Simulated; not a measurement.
This script for the program through its Python package starts 2 runs on C2H7B2F, SMILES BC(F)BC. What input does the engine get in each?

The script, `spin_c2h7b2f.py`:
```python
# -*- coding: utf-8 -*-
"""Vertical spin-state energies of C2H7B2F."""

import dft as az

geometry_ang = [
    ("B", [1.5582, -0.4289, 0.9126]),
    ("C", [-0.0252, -0.8032, 0.8141]),
    ("F", [-0.536, -1.0104, 2.079]),
    ("B", [-0.7954, 0.3607, 0.1088]),
    ("C", [-0.6709, 0.6894, -1.4452]),
    ("H", [1.8328, 0.5927, 1.5072]),
    ("H", [2.3588, -1.0354, 0.3643]),
    ("H", [-0.0826, -1.7216, 0.2242]),
    ("H", [-1.6852, 0.9505, 0.7745]),
    ("H", [-0.3645, 1.7593, -1.5053]),
    ("H", [0.098, 0.0465, -1.8522]),
    ("H", [-1.6111, 0.5454, -1.948]),
]
c2h7b2f = az.Crystal.molecule()
for symbol, xyz in geometry_ang:
    c2h7b2f = c2h7b2f.atom(symbol, xyz)

setup = c2h7b2f.calculation()
setup = setup.basis(gaussian="STO-3G")
setup = setup.functional("pbe")
found = {}
for unpaired in [0, 2]:
    report = setup.spin("collinear", total=unpaired).run(threads=1, backend="cpu").report
    s = unpaired / 2
    found[unpaired] = report["free_energy_ev"]
    print(f"2S+1 = {unpaired + 1}: E = {found[unpaired]:.5f} eV, <S^2> = {abs(report['mean_field']['state']['spin_squared']):.3f} (pure state {s * (s + 1):.2f})")
lowest = min(found, key=found.get)
for unpaired, e in found.items():
    print(f"multiplicity {unpaired + 1}: {(e - found[lowest]):.3f} eV above the lowest")
```

Run 1:
```yaml
crystal:
  periodic: [false, false, false]
  atoms:
    - { symbol: B, position_ang: [1.5582, -0.4289, 0.9126] }
    - { symbol: C, position_ang: [-0.0252, -0.8032, 0.8141] }
    - { symbol: F, position_ang: [-0.536, -1.0104, 2.079] }
    - { symbol: B, position_ang: [-0.7954, 0.3607, 0.1088] }
    - { symbol: C, position_ang: [-0.6709, 0.6894, -1.4452] }
    - { symbol: H, position_ang: [1.8328, 0.5927, 1.5072] }
    - { symbol: H, position_ang: [2.3588, -1.0354, 0.3643] }
    - { symbol: H, position_ang: [-0.0826, -1.7216, 0.2242] }
    - { symbol: H, position_ang: [-1.6852, 0.9505, 0.7745] }
    - { symbol: H, position_ang: [-0.3645, 1.7593, -1.5053] }
    - { symbol: H, position_ang: [0.098, 0.0465, -1.8522] }
    - { symbol: H, position_ang: [-1.6111, 0.5454, -1.948] }
basis:
  gaussian:
    orbitals: STO-3G
hamiltonian:
  xc: pbe
magnetization:
  spin_polarized: true
  initial_magnetization: 0.0
```

Run 2, against run 1:
```diff
-  initial_magnetization: 0.0
+  initial_magnetization: 2.0
```

Running `python spin_c2h7b2f.py` prints:
```text
2S+1 = 1: E = -6165.63563 eV, <S^2> = 0.000 (pure state 0.00)
2S+1 = 3: E = -6162.40251 eV, <S^2> = 2.003 (pure state 2.00)
multiplicity 1: 0.000 eV above the lowest
multiplicity 3: 3.233 eV above the lowest
```

In order: multiplicity 1 (+0.00 eV) and multiplicity 3 (+3.23 eV), all at the one geometry.

Caveats:
- These settings explore the input space; basis and method may be short of convergence.
- The geometry is a force-field or estimated start, not a minimum of this method, and the basis set is short of its limit. All parts are taken at fixed geometry, without zero-point energy.
- Finished in 6.1 s on 1 thread of Arm Neoverse V1, with other jobs on the host, peak memory 0.17 GiB.
